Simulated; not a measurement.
# Ba2V: what a guessed cell relaxes into, part 2 of 2

Aim: relax a trial structure of Ba2V and see where it ends.

DFT PBE, scalar-relativistic, plane waves, PAW. Earlier steps stand in the parts before.

**4. Relaxation on the finer mesh**

The end of the coarse run is made exact in the group found at a tolerance of 0.06 Å and reduced to its primitive cell.

input.yaml

```yaml
crystal:
  lattice:
    - [0.0, 4.0980774108, 4.0980774108]
    - [4.0980774108, 0.0, 4.0980774108]
    - [4.0980774108, 4.0980774108, 0.0]
  atoms:
    - { symbol: Ba, position: [0.75, 0.75, 0.75], spin: 0.22 }
    - { symbol: Ba, position: [0.25, 0.25, 0.25], spin: 0.22 }
    - { symbol: V, position: [0.0, 0.0, 0.0], spin: 3.99 }
basis:
  ecutwfc: 420
kpoints:
  mp_grid: { grid: [10, 10, 10] }
hamiltonian:
  xc: pbe
scf:
  occupations: { method: gaussian, width: 0.1 }
output:
  forces: true
  stress: true
  eigenvalues: true
  populations: true
  write_density: true
  write_potential: true
  elf: true
  volumetric_format: npy
magnetization:
  spin_polarized: true
relax:
  adjacent_minimum: "off"
  f_tol: 0.01
  max_steps: 80
  cell: { stress_tol: 0.05 }
```

Started as:

```console
$ dft run input.yaml --threads 1 --pin off --max-ram 2560MiB --backend cpu --events-out ev --progress --plain --runs-dir out
```

Log:

```text
Warning: where an SCF of this run starts from atoms to list the orders of its open shells, V (site 2, from 0) starts with 3.00 μB on its 3d shell, in the place of the 3.99 μB that the deck gives it: its open shells can hold no more by Hund's first rule. To start from spheres of the given moment, type scf.initial_density.shell_occupations: []
Warning: RAYON_NUM_THREADS=1 ignored (pool sized by the plan → 1); use --threads N
Engine: dft, x86_64-unknown-linux-gnu
Pseudopotentials: kind: paw
Pseudopotential: Ba, paw, valence charge 10, recommended cutoff 420 eV (normal), Ba.paw
Pseudopotential: V, paw, valence charge 13, recommended cutoff 420 eV (normal), V.paw
Functional definition: PBE
  parameter kappa = 0.804
  parameter beta = 0.06672455060314922
  exchange = pbe_x(kappa = kappa, mu = beta*pi^2/3)
  correlation = pbe_c(beta = beta)
Crystal: 3 atoms, lattice volume = 137.648 Å³
Basis set: ecut = 420 eV, 2733 PW (Γ), exchange–correlation on 80×80×80 points (8 copies of the dense FFT grid, shifted against one another)
Bands: 23, of which v1, the nominal top of the filled ones, is band 17 counted from 1 (16 counted from 0)
Symmetry: 48 space group operations
Space group: Fm-3m (ITA 225), of the structure as read, at distance tolerance 5.2e-5 Å
Magnetic group: BNS 225.116 (UNI 1618), of the structure as read, at distance tolerance 5.2e-5 Å
k-points: 47 of 1000
Non-local potential: Ba, projectors of the file, l = 0: 3, l = 1: 2, l = 2: 2, l = 3: 2
Non-local potential: V, projectors of the file, l = 0: 3, l = 1: 2, l = 2: 3, l = 3: 1
PAW form: soft (Blöchl's): semilocal exchange-correlation on the pseudo side does not see the compensation charge
PAW one-centre angular grid: Ba, 194 points (default); XC on 64 Gauss nodes
PAW one-centre angular grid: V, 590 points (default); XC on 64 Gauss nodes
Initial density: superposition of atomic densities (chi_scale 0.1, normalization cell, long waves kept (reshape's long-wave potential 0.00 eV rms))
Starting moments: Σ|m| = 4.43 μB on 3 of 3 sites
Initial wavefunctions: pseudopotential atomic-orbital guess
Functional: x = pbe(κ = 0.804, μ = 0.2195149727645171), c = pbe(β = 0.06672455060314922)
iter 1 solved again at ethr=5.58e-4 eV; its pass at ethr=3.10e-3 eV (dr2=1.84e-1 eV) is discarded
SCF iter   1: F=—  HF=-14808.399662 eV  |F-HF|=—  |Δ(HF+E_count)|=         —  Δρ=6.68e-3 (↑6.68e-3 ↓6.59e-3)  dr2=1.86e-1  dr2_m=3.19e-2  M=4.154 μB ∫|m|=4.155 μB  β_m=0.30  ethr=5.58e-4  ⟨swp⟩=1.0  Hψ=13721  notcnv=0
Mixer restart at iter 1: flushing history
preconditioner: auto → Kerker (q_TF=auto, 2.150 Å⁻¹)  [metal: Δε(μ)=0.006 eV  Ē_g=9.466 eV  σ=0.100 eV  W_gap=0.03  n_scr=14 (ndim 8)  ℏωp=14.5 eV  f_vac=0.000  D(μ)=7.32/eV (n_scr^D=64)]
spin=Collinear: Kerker preconditioning applied to the charge; magnetization (m = ρ↑ − ρ↓) channel mixes plain (no charge-response kernel on spin).
SCF iter   2: F=—  HF=-14808.445906 eV  |F-HF|=—  |Δ(HF+E_count)|=         —  Δρ=1.35e-2 (↑1.35e-2 ↓6.47e-3)  dr2=3.02e-1  dr2_m=1.03e-1  M=4.666 μB ∫|m|=4.666 μB  β_m=0.30  ethr=5.58e-4  ⟨swp⟩=2.1  Hψ=2719  notcnv=0
Mixer restart at iter 2: flushing history
SCF iter   3: F=—  HF=-14808.717588 eV  |F-HF|=—  |Δ(HF+E_count)|=   2.72e-1  Δρ=1.06e-2 (↑1.06e-2 ↓4.93e-3)  dr2=2.48e-1  dr2_m=6.18e-2  M=4.800 μB ∫|m|=4.802 μB  β_m=0.63  ethr=5.58e-4  ⟨swp⟩=2.1  Hψ=3131  notcnv=0  defer=2
SCF iter   4: F=—  HF=-14809.046315 eV  |F-HF|=—  |Δ(HF+E_count)|=   3.29e-1  Δρ=5.91e-3 (↑5.91e-3 ↓1.65e-3)  dr2=3.70e-2  dr2_m=1.41e-2  M=5.094 μB ∫|m|=5.117 μB  β_m=0.81  ethr=5.58e-4  ⟨swp⟩=3.8  Hψ=5902  notcnv=0  defer=46
SCF iter   5: F=—  HF=-14809.065105 eV  |F-HF|=—  |Δ(HF+E_count)|=   1.88e-2  Δρ=4.45e-3 (↑4.45e-3 ↓6.78e-4)  dr2=6.65e-2  dr2_m=5.94e-3  M=5.071 μB ∫|m|=5.098 μB  β_m=0.72  ethr=1.12e-4  ⟨swp⟩=2.6  Hψ=4501  notcnv=0  defer=72
SCF iter   6: F=—  HF=-14809.066539 eV  |F-HF|=—  |Δ(HF+E_count)|=   1.43e-3  Δρ=8.42e-4 (↑8.42e-4 ↓5.13e-4)  dr2=4.27e-3  dr2_m=3.04e-4  M=5.059 μB ∫|m|=5.098 μB  β_m=0.66  ethr=1.12e-4  ⟨swp⟩=2.0  Hψ=3197  notcnv=0  defer=80
SCF iter   7: F=—  HF=-14809.066880 eV  |F-HF|=—  |Δ(HF+E_count)|=   3.40e-4  Δρ=3.56e-4 (↑3.56e-4 ↓1.97e-4)  dr2=7.65e-4  dr2_m=3.95e-5  M=5.066 μB ∫|m|=5.113 μB  β_m=0.83  ethr=1.29e-5  ⟨swp⟩=2.2  Hψ=3315  notcnv=0  defer=80
SCF iter   8: F=—  HF=-14809.066995 eV  |F-HF|=—  |Δ(HF+E_count)|=   1.15e-4  Δρ=2.95e-4 (↑2.95e-4 ↓5.91e-5)  dr2=2.15e-4  dr2_m=2.03e-5  M=5.068 μB ∫|m|=5.121 μB  β_m=0.92  ethr=2.32e-6  ⟨swp⟩=2.0  Hψ=3210  notcnv=0  defer=81
SCF iter   9: F=—  HF=-14809.067000 eV  |F-HF|=—  |Δ(HF+E_count)|=   5.01e-6  Δρ=3.52e-5 (↑3.52e-5 ↓1.20e-5)  dr2=6.52e-6  dr2_m=3.45e-7  M=5.068 μB ∫|m|=5.124 μB  β_m=0.96  ethr=6.51e-7  ⟨swp⟩=2.0  Hψ=2625  notcnv=0  defer=81
SCF iter  10: F=—  HF=-14809.066999 eV  |F-HF|=—  |Δ(HF+E_count)|=   4.47e-7  Δρ=1.74e-5 (↑1.74e-5 ↓4.03e-6)  dr2=8.64e-7  dr2_m=9.47e-8  M=5.067 μB ∫|m|=5.124 μB  β_m=0.98  ethr=1.98e-8  ⟨swp⟩=2.0  Hψ=3005  notcnv=0  defer=81
SCF iter  11: F=—  HF=-14809.067000 eV  |F-HF|=—  |Δ(HF+E_count)|=   2.16e-7  Δρ=4.08e-6 (↑4.08e-6 ↓1.19e-6)  dr2=4.70e-8  dr2_m=4.88e-9  M=5.067 μB ∫|m|=5.124 μB  β_m=0.99  ethr=2.62e-9  ⟨swp⟩=2.0  Hψ=3103  notcnv=0  defer=81
iter 12 did not close the SCF: its close was put off until two iterations running show no level that it waits for move by more than its bar (scf_convergence_deferred on its scf_iter line)
SCF iter  12: F=-14809.067000 eV  HF=-14809.067000 eV  |F-HF|=9.54e-9  |Δ(HF+E_count)|=   1.26e-8  Δρ=2.20e-6 (↑2.20e-6 ↓4.11e-7)  dr2=1.27e-8  dr2_m=1.58e-9  M=5.067 μB ∫|m|=5.124 μB  β_m=0.99  ethr=1.42e-10  ⟨swp⟩=9.6  Hψ=14700  notcnv=0
iter 13 did not close the SCF: its close was put off until two iterations running show no level that it waits for move by more than its bar (scf_convergence_deferred on its scf_iter line)
SCF iter  13: F=-14809.067000 eV  HF=-14809.067000 eV  |F-HF|=7.46e-11  |Δ(HF+E_count)|=  7.64e-10  Δρ=3.27e-7 (↑3.27e-7 ↓1.35e-7)  dr2=2.73e-10  dr2_m=4.63e-11  M=5.067 μB ∫|m|=5.124 μB  β_m=1.00  ethr=3.83e-11  ⟨swp⟩=5.1  Hψ=11136  notcnv=0
SCF iter  14: F=-14809.067000 eV  HF=-14809.067000 eV  |F-HF|=7.28e-12  |Δ(HF+E_count)|=  1.64e-10  Δρ=5.17e-8 (↑5.17e-8 ↓3.29e-8)  dr2=9.80e-12  dr2_m=1.05e-12  M=5.067 μB ∫|m|=5.124 μB  ethr=1.00e-12  ⟨swp⟩=4.0  Hψ=9383  notcnv=0
SCF 1 converged in 14 iterations: F = -14809.067000 eV  dr2 = 9.80e-12
relax step   1: F+E_penalty+E_count = -14809.06699961 eV  Δ(F+E_penalty+E_count) = +0.000e0 eV  max|allowed force component| = 2.506e-18 eV/Å  Δτ_max = 0.0000 Å  P = +0.371 GPa  Ω = 137.648 Å³  (14 SCF iters, accepted)
[... 16 lines left out ...]
relax step   2: F+E_penalty+E_count = -14809.06988350 eV  Δ(F+E_penalty+E_count) = -2.884e-3 eV  max|allowed force component| = 4.009e-17 eV/Å  Δτ_max = 0.0000 Å  P = +0.204 GPa  Ω = 139.298 Å³  energy of the carried Pulay correction = -6.880e-5 eV  (7 SCF iters, dr2 threshold 3.00e-7 eV, accepted)
[... 14 lines left out ...]
relax step   3: F+E_penalty+E_count = -14809.07113397 eV  Δ(F+E_penalty+E_count) = -1.250e-3 eV  max|allowed force component| = 2.641e-17 eV/Å  Δτ_max = 0.0000 Å  P = +0.007 GPa  Ω = 141.354 Å³  energy of the carried Pulay correction = -1.534e-4 eV  (8 SCF iters, dr2 threshold 1.04e-7 eV, accepted)
[... 13 lines left out ...]
relax step   4: F+E_penalty+E_count = -14809.07128430 eV  Δ(F+E_penalty+E_count) = -1.503e-4 eV  max|allowed force component| = 2.313e-17 eV/Å  Δτ_max = 0.0000 Å  P = +0.006 GPa  Ω = 141.354 Å³  stress off target by 6.49e-3 GPa  SCF on the basis re-selected at this cell (its energy is not comparable with the rows above)  (8 SCF iters)
basis re-selected at this cell: Δ(F+E_penalty+E_count) = -1.503e-4 eV, ΔP = -0.000 GPa vs the last step (what re-selecting the basis moved, of the pressure what is left beyond the Pulay correction that the steps carried, after the strain that the cell walked since its last selection, with what the two solves' SCF thresholds leave and, on support functions, any second-order correction that the steps lacked; it is no measure of the basis error at this ecutwfc). This SCF's stress stands 6.49e-3 GPa from its target on what of the cell is left free (relax.cell.stress_tol is 5.00e-2 GPa) and its largest allowed force component is 2.31e-17 eV/Å (relax.f_tol is 1.00e-2 eV/Å): within both
SCF converged after 8 iterations
Magnetization: 5.0858 μB (19.0429 up, 13.9571 down)
Absolute magnetization: 5.1330 μB (∫|ρ↑−ρ↓|, with the PAW one-centre terms)
Spin contamination: 0.0695 ħ² per cell (⟨S²⟩ above its minimum at these occupations)
Per-site moments (μB) at R_I (Å): [(0.2059763507908918, 1.476999578413871), (0.20597635079089163, 1.476999578413871), (3.6551525026260263, 1.476999578413871)]
Free energy (F): -14809.071284 eV
Harris-Foulkes:  -14809.071284 eV  (|F-HF|=1.46e-11)
Internal energy: -14809.060029 eV  (E = F + TS)
E sigma→0 (E₀):  -14809.065657 eV
Entropy (-TS):   -0.011255 eV (-3.752 meV/atom)
Fermi energy:    6.479094 eV
--- Per-component energies (eV) ---
  E_band       = -417.226934
  E_kinetic    = 668.152234
  E_local      = -2539.879347  (includes V_loc(G=0)·N_el)
  E_nonlocal   = 77.895408
  E_hartree    = 1041.953928
  E_xc         = -461.420313
  E_vxc        = -429.869376  (∫ρ·V_xc dr)
  E_paw        = -11569.857610  (= ΣΔE_a)
  E_vpaw       = -277.433749  (= ΣTr[D̂ρ^β])
  E_aug_tail   = 0.000266  (compensation charges beyond the density's cutoff)
  E_ewald      = -2025.904596
  E_smearing   = -0.011255  (= −TS)
  E_closure    = -0.000000  (closes the sum)
  Σ components = -14809.071284   (vs F -14809.071284, Δ=0.00e0)
--- Forces (eV/Å), atoms counted from 1 ---
  atom   1  Ba     0.00000000     0.00000000     0.00000000
  atom   2  Ba    -0.00000000    -0.00000000    -0.00000000
  atom   3  V     -0.00000000     0.00000000     0.00000000
  max |Σ_I F_I| component: 1.45e-30 eV/Å
--- Stress (GPa, compression-positive) ---
        0.006494       0.000000       0.000000
       -0.000000       0.006494       0.000000
        0.000000       0.000000       0.006494
  P = ⅓ Tr σ = 0.0065 GPa (0.065 kbar)
--- Band table (eV; the first three rows and the last of 94) ---
  k-point 0 ↑: bands = ["-57.8995", "-31.8088", "-31.8088", "-31.8088", "-21.9978", "-21.8894", "-7.3823", "-7.3823", "-7.3823", "-6.9963", "-6.9963", "-6.9963", "2.9167", "5.5764", "5.5764", "6.0533", "6.0533", "6.0533", "6.2201", "6.2201", "6.2201", "8.0251", "8.0251"]
  k-point 1 ↑: bands = ["-57.8995", "-31.8089", "-31.8089", "-31.8089", "-21.9951", "-21.8920", "-7.3755", "-7.3740", "-7.3740", "-7.0110", "-7.0070", "-7.0070", "3.0090", "5.6105", "5.6105", "5.9204", "6.0690", "6.0690", "6.2576", "6.2576", "6.2903", "8.0408", "8.0408"]
  k-point 2 ↑: bands = ["-57.8995", "-31.8089", "-31.8089", "-31.8089", "-21.9871", "-21.8996", "-7.3557", "-7.3495", "-7.3495", "-7.0515", "-7.0377", "-7.0377", "3.2695", "5.7031", "5.7031", "5.7470", "6.0797", "6.0797", "6.3100", "6.3990", "6.3990", "8.0976", "8.0976"]
  k-point 46 ↓: bands = ["-54.9250", "-28.8530", "-28.8530", "-28.8529", "-21.8597", "-21.8493", "-7.3617", "-7.3348", "-7.1514", "-7.0058", "-6.8195", "-6.8042", "5.7383", "6.3822", "6.5066", "6.7263", "8.0198", "8.2695", "8.3121", "8.3366", "8.6265", "8.7704", "9.0890"]
--- Relaxed structure (3 steps of the walk, 3 accepted, 1 SCFs on fresh bases) ---
  F+E_penalty+E_count = -14809.07128430 eV   max|allowed force component| = 2.313e-17 eV/Å   (the final SCF, on the basis selected at the relaxed cell)
  cell:  # Å, volume = 141.3538 Å³
    - [-5.461601897759961e-34, 4.1345265657707255, 4.1345265657707255]
    - [4.1345265657707255, -3.7419138366576996e-34, 4.1345265657707255]
    - [4.1345265657707255, 4.1345265657707255, -1.3821196639229288e-33]
  atoms:
    - { symbol: Ba, position: [0.75, 0.75, 0.75] }
    - { symbol: Ba, position: [0.25, 0.25, 0.25] }
    - { symbol: V, position: [6.720990353187021e-36, -2.3304192651035418e-35, 4.589447130400821e-37] }
--- Löwdin populations: 3 sites ---
  site symbol       q [e]    m [muB]
     0     Ba      8.9592     0.0996
     1     Ba      8.9592     0.0996
     2      V     13.5953     4.1757
  spilling = 0.045038 (of n_electrons = 33.000000)
```

Run time: 70 s. Hardware: 1 thread of Intel Xeon 6975P-C (Granite Rapids), shared host; peak memory 0.61 GiB.

Relaxation path:

```
step  E - E(step 1) (eV/cell)  largest force component (eV/Å)  pressure (GPa)  volume (Å³)
   1                   0.0000                          0.0000            0.37       137.65
   2                  -0.0029                          0.0000            0.20       139.30
   3                  -0.0041                          0.0000            0.01       141.35
   4                  -0.0043                          0.0000            0.01       141.35
```

Step 1 is the start. Step 4 repeats the geometry before it on a plane-wave basis chosen anew for that cell, so its energy need not be comparable with the rows above.

Lengths and angles in the start's conventional setting:

|  | before | after | change |
| --- | --- | --- | --- |
| a (Å) | 8.196 | 8.269 | +0.9 % |
| b (Å) | 8.196 | 8.269 | +0.9 % |
| c (Å) | 8.196 | 8.269 | +0.9 % |
| volume (Å³/atom) | 45.88 | 47.12 | +2.7 % |
| shortest distance (Å) | 3.549 | 3.581 | +0.9 % |
| space group (0.01 Å) | Fm-3m | Fm-3m | same |

The run keeps the 48 symmetry operations of the start, so it could not have lowered the symmetry.

Site by site:

```csv
atom,moment in the atom's sphere (μB),Löwdin electrons
Ba1,0.21,8.96
Ba2,0.21,8.96
V3,3.66,13.60
```

The Löwdin counts miss 1.49 of the 33 electrons, which the atomic orbitals do not span, so they are no charges.

The maps below are laid out on this run's own conventional cell (a, b, c = 8.269, 8.269, 8.269 Å).

Density in a lattice plane of the grid's cell (edges 8.27 and 8.27 Å, at 0.250 of the third edge), which holds Ba.

Values in e/Å³, 12 rows by 12 columns:
```
0.05 0.05 0.11 0.19 0.11 0.05 0.05 0.05 0.11 0.19 0.11 0.05
0.04 0.11 0.82 1.39 0.83 0.11 0.04 0.11 0.82 1.39 0.83 0.11
0.04 0.19 1.39 0.33 1.39 0.19 0.04 0.19 1.39 0.33 1.39 0.19
0.04 0.11 0.83 1.39 0.82 0.11 0.04 0.11 0.83 1.39 0.82 0.11
0.05 0.05 0.11 0.19 0.11 0.05 0.05 0.05 0.11 0.19 0.11 0.05
0.05 0.05 0.04 0.04 0.04 0.05 0.05 0.05 0.04 0.04 0.04 0.05
0.05 0.05 0.11 0.19 0.11 0.05 0.05 0.05 0.11 0.19 0.11 0.05
0.04 0.11 0.82 1.39 0.83 0.11 0.04 0.11 0.82 1.39 0.83 0.11
0.04 0.19 1.39 0.33 1.39 0.19 0.04 0.19 1.39 0.33 1.39 0.19
0.04 0.11 0.83 1.39 0.82 0.11 0.04 0.11 0.83 1.39 0.82 0.11
0.05 0.05 0.11 0.19 0.11 0.05 0.05 0.05 0.11 0.19 0.11 0.05
0.05 0.05 0.04 0.04 0.04 0.05 0.05 0.05 0.04 0.04 0.04 0.05
```
Columns run along the first of these edges and rows up along the second, over one cell in 12 and 12 even steps from the bottom left corner. Atoms in the plane (fractional): Ba at (0.25, 0.75), Ba at (0.75, 0.25), Ba at (0.25, 0.25), Ba at (0.75, 0.75).

ELF in the same plane.

Ten even steps from '0' (0.00) to '9' (0.87):
```
553111111135553111111135
431135653113431135653113
211599999511211599999511
003896369830003896369830
004991019940004991019940
003896369830003896369830
211599999511211599999511
431135653113431135653113
553111111135553111111135
654310001345654310001345
553111111135553111111135
431135653113431135653113
211599999511211599999511
003896369830003896369830
004991019940004991019940
003896369830003896369830
211599999511211599999511
431135653113431135653113
553111111135553111111135
654310001345654310001345
```
Columns run along the first of these edges and rows up along the second, over one cell in 24 and 20 even steps from the bottom left corner. Atoms in the plane (fractional): Ba at (0.25, 0.75), Ba at (0.75, 0.25), Ba at (0.25, 0.25), Ba at (0.75, 0.75).

Both are smooth fields of the valence electrons: close to the nuclei they are not physical.

Spin density (up less down) in a lattice plane of the grid's cell (edges 8.27 and 8.27 Å, at 0.250 of the third edge), which holds Ba.

Values in e/Å³, 12 rows by 12 columns:
```
0.01 0.01 0.01 0.01 0.01 0.01 0.01 0.01 0.01 0.01 0.01 0.01
0.01 0.01 0.01 0.02 0.01 0.01 0.01 0.01 0.01 0.02 0.01 0.01
0.01 0.01 0.02 0.01 0.02 0.01 0.01 0.01 0.02 0.01 0.02 0.01
0.01 0.01 0.01 0.02 0.01 0.01 0.01 0.01 0.01 0.02 0.01 0.01
0.01 0.01 0.01 0.01 0.01 0.01 0.01 0.01 0.01 0.01 0.01 0.01
0.02 0.01 0.01 0.01 0.01 0.01 0.02 0.01 0.01 0.01 0.01 0.01
0.01 0.01 0.01 0.01 0.01 0.01 0.01 0.01 0.01 0.01 0.01 0.01
0.01 0.01 0.01 0.02 0.01 0.01 0.01 0.01 0.01 0.02 0.01 0.01
0.01 0.01 0.02 0.01 0.02 0.01 0.01 0.01 0.02 0.01 0.02 0.01
0.01 0.01 0.01 0.02 0.01 0.01 0.01 0.01 0.01 0.02 0.01 0.01
0.01 0.01 0.01 0.01 0.01 0.01 0.01 0.01 0.01 0.01 0.01 0.01
0.02 0.01 0.01 0.01 0.01 0.01 0.02 0.01 0.01 0.01 0.01 0.01
```
Columns run along the first of these edges and rows up along the second, over one cell in 12 and 12 even steps from the bottom left corner. Atoms in the plane (fractional): Ba at (0.25, 0.75), Ba at (0.75, 0.25), Ba at (0.25, 0.25), Ba at (0.75, 0.75).

Outside the cores ELF peaks at 0.55 between the atoms, 2.0 Å from V.

**5. What came out**

What follows sums up all 2 parts. Changes of volume or cell count from the first structure of part 1.

| quantity | value |
| --- | --- |
| symmetry at the end (tolerance 0.05 Å) | space group Fm-3m (No. 225) |
| conventional cell | a = 8.269 Å, b = 8.269 Å, c = 8.269 Å, α = 90.00°, β = 90.00°, γ = 90.00° |
| volume | 47.12 Å³/atom |
| energy over the elements | +0.81 eV/atom |
| gap on the mesh | none (metal) |
| total moment | 5.09 μB/cell |

What this shows: The space group Fm-3m (No. 225) is kept, and the volume per atom grows by 51.4 % from the first guess. The formation energy is positive, so the separate elements lie lower. No finished test with a distortion of lower symmetry is shown, so the end may be a saddle point. Other magnetic orders were not searched.
